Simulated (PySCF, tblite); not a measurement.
# C4H6BrN: geometry, infrared bands, NMR shifts and spin-spin couplings

What infrared bands, NMR shifts and spin-spin couplings should C4H6BrN (`[H]/N=C\C=C(/C)Br`) show?

Computed with tblite 0.8.0 and PySCF 2.14.0, with density-fitted response routines of our own, on a single molecule in the gas phase. Atoms count from 0, in the outputs and in this text.

## (1) The starting structure

12 atoms, charge 0, multiplicity 1; geometry from: force field or distance geometry start.

Bonds of the start (Å): C0–C1 1.50, C1–Br2 1.87, C1–C3 1.35, C3–C4 1.48, C4–N5 1.28, C0–H6 1.08, C0–H7 1.09, C0–H8 1.10, C3–H9 1.08, C4–H10 1.10, N5–H11 1.02.

## (2) Optimising the geometry with GFN2-xTB

The job: settings as JSON, then the geometry in Å.

```
{"job": {"kind": "relax", "xc": "GFN2-xTB", "basis": "xTB"}, "charge": 0, "multiplicity": 1}
C     -1.608600    -0.660900    -0.184200
C     -0.798500     0.598800    -0.133500
Br    -1.823700     2.152800    -0.308400
C      0.533300     0.714900     0.032100
C      1.455500    -0.435300     0.206100
N      2.726200    -0.316600     0.353600
H     -1.028800    -1.568500    -0.079600
H     -2.134700    -0.721600    -1.139000
H     -2.359400    -0.666200     0.619200
H      0.996700     1.686000     0.069100
H      1.025200    -1.447700     0.179000
H      3.017900     0.663600     0.359500
```

Launch:

```sh
$ OMP_NUM_THREADS=1 python probes_run.py task.json out
```

One launch serves the whole session: the jobs run in the order shown.

What it wrote:

```text
step      E/eV     max force
  0    -505.27691    1.728
  1    -505.32957    1.287
  2    -505.35352    0.390
  3    -505.35917    0.298
  4    -505.36197    0.224
  5    -505.36421    0.131
  6    -505.36560    0.100
  7    -505.36620    0.081
  8    -505.36700    0.085
  9    -505.36762    0.072
 10    -505.36797    0.042
 11    -505.36813    0.035
 12    -505.36825    0.029
 13    -505.36833    0.026
 14    -505.36837    0.019
 15    -505.36839    0.016
 16    -505.36842    0.023
 17    -505.36845    0.023
 18    -505.36847    0.012
 19    -505.36848    0.006
```

Step by step:

| step | energy from step 0 (eV) | largest force (eV/Å) |
| --- | --- | --- |
| 0 | 0.0000 | 1.7279 |
| 1 | -0.0527 | 1.2871 |
| 2 | -0.0766 | 0.3898 |
| 3 | -0.0823 | 0.2982 |
| 4 | -0.0851 | 0.2236 |
| 5 | -0.0873 | 0.1308 |
| 6 | -0.0887 | 0.0998 |
| 7 | -0.0893 | 0.0809 |
| 8 | -0.0901 | 0.0846 |
| 9 | -0.0907 | 0.0719 |
| 10 | -0.0911 | 0.0422 |
| 11 | -0.0912 | 0.0352 |
| 12 | -0.0913 | 0.0289 |
| 13 | -0.0914 | 0.0263 |
| 14 | -0.0915 | 0.0194 |
| 15 | -0.0915 | 0.0164 |
| 16 | -0.0915 | 0.0228 |
| 17 | -0.0915 | 0.0226 |
| 18 | -0.0916 | 0.0122 |
| 19 | -0.0916 | 0.0064 |

Close pairs (by a distance rule), those that changed most:

| bond | before (Å) | after (Å) | change (Å) |
| --- | --- | --- | --- |
| C1–Br2 | 1.870 | 1.922 | +0.052 |
| C3–C4 | 1.484 | 1.455 | -0.030 |
| C4–N5 | 1.285 | 1.260 | -0.025 |
| C4–H10 | 1.100 | 1.085 | -0.015 |
| C0–C1 | 1.499 | 1.485 | -0.014 |
| C1–C3 | 1.347 | 1.334 | -0.013 |
| C0–H8 | 1.100 | 1.091 | -0.009 |
| C3–H9 | 1.077 | 1.084 | +0.007 |

The end geometry stands in the next job.

## (3) Infrared spectrum with GFN2-xTB

The job: settings as JSON, then the geometry in Å.

```
{"job": {"kind": "ir", "xc": "GFN2-xTB", "basis": "xTB"}, "charge": 0, "multiplicity": 1}
C     -1.619540    -0.666596    -0.185013
C     -0.796356     0.567622    -0.123697
Br    -1.836643     2.172798    -0.312716
C      0.522192     0.688317     0.039358
C      1.459330    -0.412805     0.198185
N      2.706076    -0.316882     0.354015
H     -1.009270    -1.558636    -0.078321
H     -2.151652    -0.712092    -1.136085
H     -2.369299    -0.653339     0.607051
H      0.966235     1.676532     0.061335
H      1.063689    -1.423052     0.183897
H      3.066437     0.637446     0.365963
```

What it wrote:

```text
mode    cm-1     km/mol
  1      88.5      0.14
  2     120.0      0.13
  3     165.9      7.41
  4     176.1     10.86
  5     300.8      0.04
  6     309.5      0.08
  7     419.1      0.48
  8     447.9      2.41
  9     662.5      5.04
 10     747.5     14.91
 11     863.8     20.00
 12     966.9      2.48
 13    1033.0      5.83
 14    1066.5     24.65
 15    1067.2     40.91
 16    1093.4     30.50
 17    1185.5    220.54
 18    1306.1     24.36
 19    1355.2     80.72
 20    1400.3     36.43
 21    1447.6     13.98
 22    1460.9     14.33
 23    1641.5    392.30
 24    1694.0     74.09
 25    2995.2      3.84
 26    3011.7     17.43
 27    3020.8     26.70
 28    3054.4     13.63
 29    3058.0     19.72
 30    3309.3     17.15
```

The strongest bands and the atoms that carry them (share of the mass-weighted mode):

| cm⁻¹ | km/mol | atoms |
| --- | --- | --- |
| 1067 | 40.9 | H10 45 %, H11 43 % |
| 1093 | 30.5 | H11 23 %, H9 21 %, C3 17 %, C4 14 % |
| 1186 | 220.5 | H10 34 %, H11 28 %, C3 17 %, C4 11 % |
| 1355 | 80.7 | H10 50 %, H11 13 % |
| 1400 | 36.4 | H8 30 %, H7 30 %, H6 18 %, C0 18 % |
| 1642 | 392.3 | C1 39 %, C3 38 %, C4 13 % |
| 1694 | 74.1 | C4 45 %, N5 34 %, C1 12 % |
| 3021 | 26.7 | H10 90 % |

## (4) Shielding tensors: PBE0/pcSseg-1

Same as in step 3 but for these lines:

```diff
@@ -1,2 +1,2 @@
-{"job": {"kind": "ir", "xc": "GFN2-xTB", "basis": "xTB"}, "charge": 0, "multiplicity": 1}
+{"job": {"kind": "nmr", "xc": "PBE0", "basis": "pcSseg-1"}, "charge": 0, "multiplicity": 1}
 C     -1.619540    -0.666596    -0.185013
```

Level: GIAO PBE0/pcSseg-1 NMR shielding, non-relativistic, gas phase.

What it wrote:

```text
coarse grid: 48008 points
cycle   1  E = -2783.9950217672  dE = -4.622e-01  |g| = 8.097e-01  |ddm| = 3.360e+00
cycle   2  E = -2783.8966028742  dE =  9.842e-02  |g| = 8.597e-01  |ddm| = 1.731e+00
cycle   3  E = -2784.0187853383  dE = -1.222e-01  |g| = 3.873e-01  |ddm| = 1.540e+00
cycle   4  E = -2784.0543405180  dE = -3.556e-02  |g| = 7.280e-02  |ddm| = 4.359e-01
cycle   5  E = -2784.0553248823  dE = -9.844e-04  |g| = 1.984e-02  |ddm| = 9.227e-02
cycle   6  E = -2784.0554322010  dE = -1.073e-04  |g| = 4.643e-03  |ddm| = 3.057e-02
cycle   7  E = -2784.0554378892  dE = -5.688e-06  |g| = 1.623e-03  |ddm| = 6.304e-03
final grid: 101136 points
cycle   8  E = -2784.0554109749  dE =  3.361e-07  |g| = 2.112e-03  |ddm| = 5.058e-03
cycle   9  E = -2784.0554095596  dE =  1.415e-06  |g| = 3.270e-03  |ddm| = 5.066e-03
cycle  10  E = -2784.0554119330  dE = -2.373e-06  |g| = 5.917e-04  |ddm| = 3.592e-03
cycle  11  E = -2784.0554120176  dE = -8.451e-08  |g| = 4.525e-05  |ddm| = 6.528e-04
cycle  12  E = -2784.0554120181  dE = -5.252e-10  |g| = 1.551e-05  |ddm| = 6.150e-05
converged SCF energy = -2784.0554120181

GIAO shielding tensors (ppm)
atom      isotropic    diamagn.    paramagn.     s11        s22        s33       span
  0 C      160.237     246.233     -85.995    142.746    152.246    185.720     42.974
  1 C       24.356     256.748    -232.391    -65.053     30.312    107.810    172.864
  2 Br    1871.684    3122.351   -1250.667   1341.693   1441.416   2831.943   1490.250
  3 C       46.905     252.947    -206.042    -37.747     69.586    108.875    146.622
  4 C       22.693     252.505    -229.812    -89.984     29.702    128.362    218.346
  5 N      -95.744     321.485    -417.229   -420.545    -98.722    232.035    652.580
  6 H       28.760      30.000      -1.240     23.714     27.353     35.214     11.500
  7 H       29.353      27.682       1.672     24.899     28.422     34.739      9.840
  8 H       29.353      27.686       1.667     24.911     28.402     34.745      9.835
  9 H       25.523      32.295      -6.771     21.852     22.397     32.320     10.468
 10 H       23.454      30.884      -7.430     20.755     21.379     28.228      7.473
 11 H       20.947      33.062     -12.115     10.717     25.020     27.104     16.388
```

Wall time 17 s (1 thread of Intel Xeon, shared host); peak memory 0.73 GiB.

Shifts follow as δ = σ(reference) − σ, with reference shieldings (ppm) from runs at the same level and on the same kind of geometry: 1H TMS 31.72, 13C TMS 186.9, 15N NH3 267.7, 79Br HBr 2622. The references are single molecules in the gas phase, so shifts against H2O, NH3, PH3, H3PO4 or CFCl3 are not on the usual liquid scales and can be off by tens of ppm. Atoms listed in one row are averaged.

| atoms | environment | σ (ppm) | δ (ppm) |
| --- | --- | --- | --- |
| C4 | carbon bonded to C, N, H | 22.7 | 164.2 |
| C1 | carbon bonded to 2 C, Br | 24.4 | 162.6 |
| C3 | carbon bonded to 2 C, H | 46.9 | 140.0 |
| C0 | carbon bonded to C, 3 H | 160.2 | 26.7 |
| H11 | hydrogen on a nitrogen bonded to C | 20.95 | 10.77 |
| H10 | hydrogen on a carbon bonded to C, N | 23.45 | 8.26 |
| H9 | hydrogen on a carbon bonded to 2 C | 25.52 | 6.19 |
| H6, H7, H8 | hydrogen on a carbon bonded to C | 29.16 | 2.56 |
| Br2 | bromine bonded to C | 1872 | 750 |
| N5 | nitrogen bonded to C, H | -95.7 | 363.5 |

The run also stored atomic charges by several schemes (e):

| atoms | Mulliken | IAO | Hirshfeld | ESP fit |
| --- | --- | --- | --- | --- |
| C0 | -0.11 | -0.43 | -0.12 | -0.48 |
| C1 | -0.35 | -0.01 | 0.03 | -0.01 |
| Br2 | -0.09 | -0.01 | -0.02 | -0.04 |
| C3 | 0.00 | -0.21 | -0.07 | -0.25 |
| C4 | 0.09 | 0.04 | 0.04 | 0.51 |
| N5 | -0.35 | -0.43 | -0.23 | -0.81 |

Mayer bond orders: C0–C1 1.06, C1–Br2 1.06, C1–C3 1.69, C3–C4 1.07, C4–N5 1.98.

## (5) J couplings: B3LYP/pcSseg-1+pcJ-1

Same as in step 4 but for these lines:

```diff
@@ -1,2 +1,2 @@
-{"job": {"kind": "nmr", "xc": "PBE0", "basis": "pcSseg-1"}, "charge": 0, "multiplicity": 1}
+{"job": {"kind": "j", "xc": "B3LYP", "basis": "pcJ-1"}, "charge": 0, "multiplicity": 1}
 C     -1.619540    -0.666596    -0.185013
```

Method: B3LYP/pcJ-1 Br:pcSseg-1 indirect spin-spin coupling, non-relativistic, gas phase.

What it wrote:

```text
coarse grid: 48008 points
cycle   1  E = -2784.6091687790  dE = -5.170e-01  |g| = 8.716e-01  |ddm| = 3.149e+00
cycle   2  E = -2784.4709950925  dE =  1.382e-01  |g| = 9.881e-01  |ddm| = 1.756e+00
cycle   3  E = -2784.6293381496  dE = -1.583e-01  |g| = 4.604e-01  |ddm| = 1.585e+00
cycle   4  E = -2784.6781288365  dE = -4.879e-02  |g| = 9.618e-02  |ddm| = 4.612e-01
cycle   5  E = -2784.6799269525  dE = -1.798e-03  |g| = 2.956e-02  |ddm| = 1.185e-01
cycle   6  E = -2784.6801672871  dE = -2.403e-04  |g| = 7.157e-03  |ddm| = 4.248e-02
cycle   7  E = -2784.6801793277  dE = -1.204e-05  |g| = 2.510e-03  |ddm| = 7.725e-03
cycle   8  E = -2784.6801805237  dE = -1.196e-06  |g| = 9.043e-04  |ddm| = 2.495e-03
final grid: 101136 points
cycle   9  E = -2784.6801370217  dE =  5.528e-07  |g| = 1.809e-03  |ddm| = 3.123e-03
cycle  10  E = -2784.6801344138  dE =  2.608e-06  |g| = 3.673e-03  |ddm| = 4.541e-03
cycle  11  E = -2784.6801378564  dE = -3.443e-06  |g| = 2.303e-04  |ddm| = 3.022e-03
cycle  12  E = -2784.6801378691  dE = -1.268e-08  |g| = 4.484e-05  |ddm| = 2.303e-04
cycle  13  E = -2784.6801378695  dE = -4.702e-10  |g| = 7.024e-06  |ddm| = 5.081e-05
converged SCF energy = -2784.6801378695

Indirect spin-spin couplings (Hz)
  i      j    bonds     total        FC       PSO       DSO        SD
  0 C    1 C    1     48.046    49.786    -2.043     0.304         -
  0 C    3 C    2      1.872     2.249    -0.368    -0.009         -
  0 C    4 C    3      4.490     4.569    -0.117     0.038         -
  0 C    6 H    1    133.773   131.925     1.054     0.793         -
  0 C    7 H    1    137.888   136.026     1.038     0.823         -
  0 C    8 H    1    137.780   135.917     1.040     0.823         -
  0 C    9 H    3      6.805     6.878     0.361    -0.434         -
  0 C   10 H    4      0.396     0.300    -0.206     0.302         -
  0 C   11 H    5      0.757     0.763     0.232    -0.237         -
  1 C    3 C    1     83.498    92.189    -9.018     0.328         -
  1 C    4 C    2      2.256     1.979     0.230     0.047         -
  1 C    5 N    3     -2.544    -0.147    -0.344     0.026    -2.080
  1 C    6 H    2      1.661     1.730    -0.181     0.112         -
  1 C    7 H    2    -11.451   -11.526    -0.111     0.185         -
  1 C    8 H    2    -11.461   -11.536    -0.110     0.185         -
  1 C    9 H    2     -7.079    -5.812    -1.233    -0.035         -
  1 C   10 H    3      0.424     0.496    -0.280     0.208         -
  1 C   11 H    4     -0.564    -0.953     0.553    -0.164         -
  3 C    4 C    1     51.549    54.147    -2.870     0.272         -
  3 C    5 N    2      3.945     3.348    -0.189     0.023     0.764
  3 C    6 H    3      2.185     2.456    -0.368     0.097         -
  3 C    7 H    3      5.877     5.878     0.278    -0.279         -
  3 C    8 H    3      5.896     5.896     0.277    -0.278         -
  3 C    9 H    1    164.843   163.495     0.207     1.141         -
  3 C   10 H    2     17.405    17.765    -0.197    -0.163         -
  3 C   11 H    3     13.535    13.518    -0.109     0.126         -
  4 C    5 N    1     -5.916   -12.150     8.305    -0.049    -2.021
  4 C    6 H    4      0.766     0.781    -0.420     0.405         -
  4 C    7 H    4     -1.817    -1.810     0.108    -0.115         -
  4 C    8 H    4     -1.839    -1.832     0.106    -0.113         -
  4 C    9 H    2      1.247     1.718    -0.357    -0.114         -
  4 C   10 H    1    176.806   176.167    -0.372     1.011         -
  4 C   11 H    2     -8.347    -5.187    -2.445    -0.715         -
  5 N    6 H    5      0.174     0.008     0.064     0.050     0.053
  5 N    7 H    5     -0.782    -0.832    -0.087     0.100     0.037
  5 N    8 H    5     -0.786    -0.836    -0.087     0.100     0.036
  5 N    9 H    3     -1.326    -1.559     0.110     0.031     0.091
  5 N   10 H    2    -14.599   -15.993     1.330     0.210    -0.145
  5 N   11 H    1    -50.512   -49.530    -0.697    -0.218    -0.067
  6 H    7 H    2    -13.944   -14.374     2.686    -2.256         -
  6 H    8 H    2    -13.992   -14.421     2.683    -2.253         -
  6 H    9 H    4     -0.164    -0.147     1.575    -1.592         -
  6 H   11 H    6     -0.151    -0.079     0.897    -0.970         -
  7 H    8 H    2    -20.982   -21.620     2.626    -1.989         -
  7 H    9 H    4     -2.627    -2.522     1.499    -1.604         -
  7 H   10 H    5      0.456     0.320     0.354    -0.219         -
  7 H   11 H    6     -1.220    -1.148     0.918    -0.990         -
  8 H    9 H    4     -2.644    -2.540     1.498    -1.602         -
  8 H   10 H    5      0.459     0.323     0.347    -0.211         -
  8 H   11 H    6     -1.227    -1.155     0.917    -0.989         -
  9 H   10 H    3      9.601     9.542     2.752    -2.693         -
  9 H   11 H    4     -0.968    -1.185    -1.828     2.045         -
 10 H   11 H    3     27.350    28.027     3.507    -4.184         -
```

It took 51 s on 1 thread of Intel Xeon, shared host; peak memory 0.97 GiB.

A choice of the couplings up to four bonds, sorted by the number of bonds, with means over like pairs; isotopes 13C, 1H, 15N:

| pair | bonds | J (Hz) | Fermi contact (Hz) | dihedral (°) |
| --- | --- | --- | --- | --- |
| C4–H10 | 1 | 176.8 | 176.2 | – |
| C3–H9 | 1 | 164.8 | 163.5 | – |
| C0–H6 | 1 | 136.5 | 134.6 | – |
| C1–C3 | 1 | 83.5 | 92.2 | – |
| C3–C4 | 1 | 51.5 | 54.1 | – |
| N5–H11 | 1 | -50.5 | -49.5 | – |
| C0–C1 | 1 | 48.0 | 49.8 | – |
| C4–N5 | 1 | -5.9 | -12.2 | – |
| C3–H10 | 2 | 17.4 | 17.8 | – |
| H6–H7 | 2 | -16.3 | -16.8 | – |
| N5–H10 | 2 | -14.6 | -16.0 | – |
| C4–H11 | 2 | -8.3 | -5.2 | – |
| C1–H6 | 2 | -7.1 | -7.1 | – |
| C1–H9 | 2 | -7.1 | -5.8 | – |
| C3–N5 | 2 | 3.9 | 3.3 | – |
| C1–C4 | 2 | 2.3 | 2.0 | – |
| C0–C3 | 2 | 1.9 | 2.2 | – |
| H10–H11 | 3 | 27.4 | 28.0 | -180 |
| C3–H11 | 3 | 13.5 | 13.5 | 0 |
| H9–H10 | 3 | 9.6 | 9.5 | 180 |
| C0–H9 | 3 | 6.8 | 6.9 | -180 |
| C3–H6 | 3 | 4.7 | 4.7 | – |
| C0–C4 | 3 | 4.5 | 4.6 | 0 |
| C1–N5 | 3 | -2.5 | -0.1 | -180 |
| N5–H9 | 3 | -1.3 | -1.6 | 0 |
| H6–H9 | 4 | -1.8 | -1.7 | – |

The spin-dipole term was solved for some atoms only; pairs without it lack that part.

The response was solved for the nuclei of C, H, N alone, so couplings that need other nuclei can be missing.

Quadrupole couplings from the field gradients of the same density:

| atom | isotope | eQq/h (MHz) | η |
| --- | --- | --- | --- |
| Br2 | 79Br | 566.2 | 0.11 |
| N5 | 14N | -5.006 | 0.36 |

## (6) Summary of results

| quantity | value |
| --- | --- |
| strongest single infrared mode (GFN2-xTB) | 1642 cm⁻¹, 392 km/mol |
| zero-point energy (GFN2-xTB) | 56.4 kcal/mol |
| 13C shifts against TMS (PBE0/pcSseg-1) | 164.2, 162.6, 140.0, 26.7 ppm |
| 1H shifts against TMS (PBE0/pcSseg-1, means over atoms taken as alike) | 10.77, 8.26, 6.19, 2.56 ppm |
| 79Br shifts against HBr (PBE0/pcSseg-1) | 750 ppm |
| 15N shifts against NH3 (PBE0/pcSseg-1) | 363.5 ppm |
| largest coupling of the table (B3LYP/pcSseg-1+pcJ-1) | 1J(C,H) C4–H10, 176.8 Hz |

What this shows: Over 19 steps the energy fell by 0.092 eV; of the close pairs, C1–Br2 changed most, 1.870 to 1.922 Å. All 30 modes are real, so the xTB geometry is a minimum. The strongest single mode, at 1642 cm⁻¹, moves mainly C1 and C3. Unscaled tight-binding wavenumbers are off by several per cent, some by more. Its intensities can rank the bands wrongly. C1 stands next to heavy halogen, whose spin-orbit shielding this run leaves out, so the computed shift lies too far downfield, most of all for carbon beside Br or I. At PBE0/pcSseg-1: The widest tensor belongs to Br2: span 1490 ppm, with a paramagnetic part of -1251 ppm. In the run at B3LYP/pcSseg-1+pcJ-1, the largest coupling of the table is C4–H10, 176.8 Hz, of which the Fermi-contact term gives 176.2 Hz. Couplings across rotatable bonds belong to this one conformer; where others are populated, the observed values are averages. Spin-orbit coupling is left out, which matters for shieldings and couplings at and beside the heavy atoms.
